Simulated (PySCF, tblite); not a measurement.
# C3H2Cl3GaN2OSe, a complex of two parts: infrared bands, NMR shifts, interaction energy and electronic excitations, part 4 of 4

tblite 0.8.0 and PySCF 2.14.0. Atoms count from 0, parts from 1. Earlier steps stand in the parts before.

## (10) NMR shieldings: minimum 2 of the search, PBE0/pcSseg-1

The job: settings as JSON, then the geometry in Å.

```
{"job": {"kind": "nmr", "xc": "PBE0", "basis": "pcSseg-1", "pop": false}, "charge": 0, "multiplicity": 1, "parts": [{"atoms": "0-8", "charge": 0, "multiplicity": 1}, {"atoms": "9-12", "charge": 0, "multiplicity": 1}]}
O     -2.222183    -0.308598     0.742546
C     -1.522637    -0.058239    -0.197248
C     -0.078315     0.228650    -0.087984
C      0.650133     0.274329     1.085431
Se     2.386613     0.665630     0.701172
N      1.893730     0.714420    -1.021227
N      0.665399     0.476919    -1.184459
H     -1.893640    -0.015949    -1.238305
H      0.248216     0.102080     2.067072
Cl     1.996378     0.973063    -4.280171
Ga     0.164194     0.536285    -3.381554
Cl    -1.244077     2.097770    -3.241011
Cl    -0.521943    -1.452223    -3.506694
```

Method: GIAO PBE0/pcSseg-1 NMR shielding, non-relativistic, gas phase.

Standard output:

```text
coarse grid: 69600 points
cycle   1  E = -6005.2427360145  dE =  4.865e-01  |g| = 1.516e+00  |ddm| = 4.194e+00
cycle   2  E = -6002.4477536586  dE =  2.795e+00  |g| = 3.096e+00  |ddm| = 3.403e+00
cycle   3  E = -6005.0309520306  dE = -2.583e+00  |g| = 1.421e+00  |ddm| = 3.232e+00
cycle   4  E = -6005.4617979186  dE = -4.308e-01  |g| = 4.682e-01  |ddm| = 9.650e-01
cycle   5  E = -6005.4867455654  dE = -2.495e-02  |g| = 3.570e-01  |ddm| = 5.323e-01
cycle   6  E = -6005.5155156271  dE = -2.877e-02  |g| = 1.074e-01  |ddm| = 3.054e-01
cycle   7  E = -6005.5177521851  dE = -2.237e-03  |g| = 4.340e-02  |ddm| = 1.238e-01
cycle   8  E = -6005.5181760845  dE = -4.239e-04  |g| = 1.420e-02  |ddm| = 4.754e-02
cycle   9  E = -6005.5182200423  dE = -4.396e-05  |g| = 4.782e-03  |ddm| = 1.457e-02
cycle  10  E = -6005.5182244951  dE = -4.453e-06  |g| = 1.526e-03  |ddm| = 4.791e-03
final grid: 139168 points
cycle  11  E = -6005.5181938940  dE =  2.191e-06  |g| = 3.361e-03  |ddm| = 5.225e-03
cycle  12  E = -6005.5181817360  dE =  1.216e-05  |g| = 7.698e-03  |ddm| = 1.069e-02
cycle  13  E = -6005.5181967418  dE = -1.501e-05  |g| = 4.718e-04  |ddm| = 7.444e-03
cycle  14  E = -6005.5181967861  dE = -4.427e-08  |g| = 6.954e-05  |ddm| = 4.438e-04
cycle  15  E = -6005.5181967870  dE = -9.459e-10  |g| = 1.916e-05  |ddm| = 6.201e-05
converged SCF energy = -6005.5181967870

GIAO shielding tensors (ppm)
atom      isotropic    diamagn.    paramagn.     s11        s22        s33       span
  0 O     -358.048     400.087    -758.135  -1023.278   -440.735    389.870   1413.149
  1 C        0.131     245.704    -245.574    -96.921      0.879     96.435    193.356
  2 C       25.835     257.178    -231.343    -27.658     26.336     78.827    106.485
  3 C       19.927     256.012    -236.085   -102.026     13.441    148.366    250.392
  4 Se     461.718    2997.914   -2536.196   -525.785    909.925   1001.013   1526.798
  5 N     -250.804     320.301    -571.105   -664.541   -205.667    117.794    782.335
  6 N     -160.167     336.693    -496.860   -448.644   -181.604    149.747    598.391
  7 H       20.255      29.190      -8.935     16.299     17.878     26.587     10.288
  8 H       21.847      31.521      -9.674     19.017     19.137     27.386      8.370
  9 Cl     931.668    1147.351    -215.683    871.598    894.324   1029.083    157.485
 10 Ga    1432.617    2636.917   -1204.301   1151.004   1530.911   1615.934    464.930
 11 Cl     917.225    1148.121    -230.896    848.881    886.461   1016.333    167.451
 12 Cl     916.589    1148.549    -231.960    848.038    886.035   1015.692    167.654

== part 1 alone, relaxed ==
coarse grid: 43240 points
cycle   1  E = -2700.6927198310  dE =  4.792e-01  |g| = 1.039e+00  |ddm| = 3.416e+00
cycle   2  E = -2700.2476695757  dE =  4.451e-01  |g| = 1.725e+00  |ddm| = 3.137e+00
cycle   3  E = -2700.8122090397  dE = -5.645e-01  |g| = 3.349e-01  |ddm| = 2.669e+00
cycle   4  E = -2700.8295350948  dE = -1.733e-02  |g| = 1.165e-01  |ddm| = 3.187e-01
cycle   5  E = -2700.8308059937  dE = -1.271e-03  |g| = 6.903e-02  |ddm| = 1.766e-01
cycle   6  E = -2700.8320758970  dE = -1.270e-03  |g| = 1.470e-02  |ddm| = 7.926e-02
cycle   7  E = -2700.8321118445  dE = -3.595e-05  |g| = 5.213e-03  |ddm| = 1.714e-02
cycle   8  E = -2700.8321182035  dE = -6.359e-06  |g| = 1.488e-03  |ddm| = 5.734e-03
final grid: 90640 points
cycle   9  E = -2700.8321544960  dE =  1.513e-06  |g| = 3.002e-03  |ddm| = 3.981e-03
cycle  10  E = -2700.8321466583  dE =  7.838e-06  |g| = 6.525e-03  |ddm| = 8.426e-03
cycle  11  E = -2700.8321564876  dE = -9.829e-06  |g| = 5.078e-04  |ddm| = 6.153e-03
cycle  12  E = -2700.8321565566  dE = -6.905e-08  |g| = 6.963e-05  |ddm| = 5.216e-04
cycle  13  E = -2700.8321565575  dE = -9.031e-10  |g| = 1.476e-05  |ddm| = 7.873e-05
converged SCF energy = -2700.8321565575

GIAO shielding tensors (ppm)
atom      isotropic    diamagn.    paramagn.     s11        s22        s33       span
  0 O     -339.373     398.932    -738.305   -983.864   -423.251    388.995   1372.859
  1 C       -1.488     242.426    -243.913    -92.091     -7.648     95.276    187.367
  2 C       26.157     256.344    -230.187    -22.135     47.588     53.019     75.154
  3 C       20.564     253.883    -233.319   -109.640     20.843    150.489    260.129
  4 Se     291.744    2998.167   -2706.422   -971.601    873.072    973.762   1945.363
  5 N     -249.233     316.466    -565.700   -623.158   -180.128     55.586    678.743
  6 N     -227.272     325.581    -552.853   -653.271   -192.548    164.002    817.273
  7 H       20.662      26.412      -5.750     18.149     21.199     22.639      4.490
  8 H       21.972      30.568      -8.596     17.418     20.138     28.358     10.940

== part 2 alone, relaxed ==
coarse grid: 26368 points
cycle   1  E = -3304.5230860781  dE = -1.170e-01  |g| = 1.112e+00  |ddm| = 2.343e+00
cycle   2  E = -3304.3705091129  dE =  1.526e-01  |g| = 1.485e+00  |ddm| = 1.700e+00
cycle   3  E = -3304.6548537674  dE = -2.843e-01  |g| = 8.462e-02  |ddm| = 1.135e+00
cycle   4  E = -3304.6563346555  dE = -1.481e-03  |g| = 3.312e-02  |ddm| = 1.165e-01
cycle   5  E = -3304.6566436841  dE = -3.090e-04  |g| = 2.727e-03  |ddm| = 3.721e-02
cycle   6  E = -3304.6566456052  dE = -1.921e-06  |g| = 9.612e-04  |ddm| = 3.573e-03
final grid: 48528 points
cycle   7  E = -3304.6566745971  dE = -1.180e-07  |g| = 7.735e-04  |ddm| = 1.814e-03
cycle   8  E = -3304.6566746353  dE = -3.820e-08  |g| = 6.154e-04  |ddm| = 1.351e-03
cycle   9  E = -3304.6566747020  dE = -6.670e-08  |g| = 9.385e-05  |ddm| = 6.228e-04
cycle  10  E = -3304.6566747036  dE = -1.609e-09  |g| = 8.147e-06  |ddm| = 7.575e-05
cycle  11  E = -3304.6566747036  dE = -1.728e-11  |g| = 1.299e-06  |ddm| = 6.330e-06
converged SCF energy = -3304.6566747036

GIAO shielding tensors (ppm)
atom      isotropic    diamagn.    paramagn.     s11        s22        s33       span
  0 Cl     862.269    1148.174    -285.905    717.711    853.727   1015.369    297.659
  1 Ga    1341.455    2639.538   -1298.083   1092.065   1464.959   1467.340    375.275
  2 Cl     861.824    1148.178    -286.355    717.517    853.027   1014.926    297.409
  3 Cl     862.716    1148.170    -285.453    717.912    854.440   1015.798    297.886
```

It took 2 min on 1 thread of Intel Xeon Platinum 8488C, shared host; peak memory 1.6 GiB.

In short: δ C1 186.8, C3 167.0, C2 161.1, O0 694.1, H7 11.46, H8 9.87 ppm.

## (11) Comparing the runs

Energies in kcal/mol, with wall time:

```csv
run,counterpoise,BSSE,electrostatic,Pauli,orbital,dispersion,time
PBE0-D3(BJ)/def2-SVP,-23.74,4.41,-29.91,32.74,-27.16,-3.82,90 s
PBE0-D4/def2-SVP,-24.34,4.41,-29.91,32.74,-27.16,-4.42,90 s
PBE0-D3(0)/6-31++G** Ga:def2-SVP Se:def2-SVP,-23.40,1.72,-36.34,39.11,-24.33,-3.55,4.1 min
"minimum 2 of the search, PBE0-D3(BJ)/def2-SVP",-24.10,4.19,-36.63,41.51,-28.74,-4.44,84 s
```

## (12) Results

This closing draws on all 4 parts.

| quantity | value |
| --- | --- |
| binding energy (GFN2-xTB) | -26.20 kcal/mol |
| strongest single infrared mode (GFN2-xTB) | 1634 cm⁻¹ |
| 13C shifts against TMS (PBE0/pcSseg-1) | 194.1, 183.4, 158.4 ppm |
| 1H shifts against TMS (PBE0/pcSseg-1) | 11.30, 10.66 ppm |
| 17O shifts against H2O (PBE0/pcSseg-1) | 527.2 ppm |
| 77Se shifts against Me2Se (PBE0/pcSseg-1) | 1502 ppm |
| 15N shifts against NH3 (PBE0/pcSseg-1) | 512.4, 491.7 ppm |
| 35Cl shifts against HCl (PBE0/pcSseg-1) | 27, 26, 24 ppm |
| shieldings of Ga (PBE0/pcSseg-1) | Ga10 1444.1 ppm |
| largest proton shift on binding | H8, +1.56 ppm |
| interaction energy, counterpoise (PBE0-D3(BJ)/def2-SVP) | -23.74 kcal/mol |
| superposition error | 4.41 kcal/mol |
| binding energy (with deformation) | -20.44 kcal/mol |
| ΔG of binding, 298 K, 1 atm (xTB thermal terms) | -8.2 kcal/mol |
| range of the interaction energy over the runs of this table | -24.34 to -23.40 kcal/mol |
| runs | 9, of which 0 failed and 1 ended on unsound input |

**Reading.** In the structure that the search hands on, at its xTB geometry, the leading contact, judged by the atoms' radii, is Ga10···O0 (coordination, 2.20 Å). No mode is imaginary at GFN2-xTB; the softest lies at 11 cm⁻¹. At PBE0/pcSseg-1: The largest span, 1795 ppm, is at Se4, where the paramagnetic term is -2742 ppm. NICS(1)zz of -27 ppm above the planar ring from C2 marks a diatropic (aromatic) ring current. On binding (GIAO PBE0/pcSseg-1 NMR shielding, non-relativistic, gas phase), H8 moves most among the protons, 1.56 ppm downfield. With harmonic xTB thermal terms the free energy of binding in the gas phase is about -8.2 kcal/mol; soft modes make that rough. The geometry is that of tight binding, not a minimum at this level, so the binding values are rough. The interaction energy runs from -24.34 (PBE0-D4/def2-SVP) to -23.40 kcal/mol (PBE0-D3(0)/6-31++G** Ga:def2-SVP Se:def2-SVP). Tight-binding geometries are rough for metal atoms; that holds for every run here that uses one unrelaxed. Spin-orbit coupling is left out, which matters for shieldings and couplings at and beside the heavy atoms.
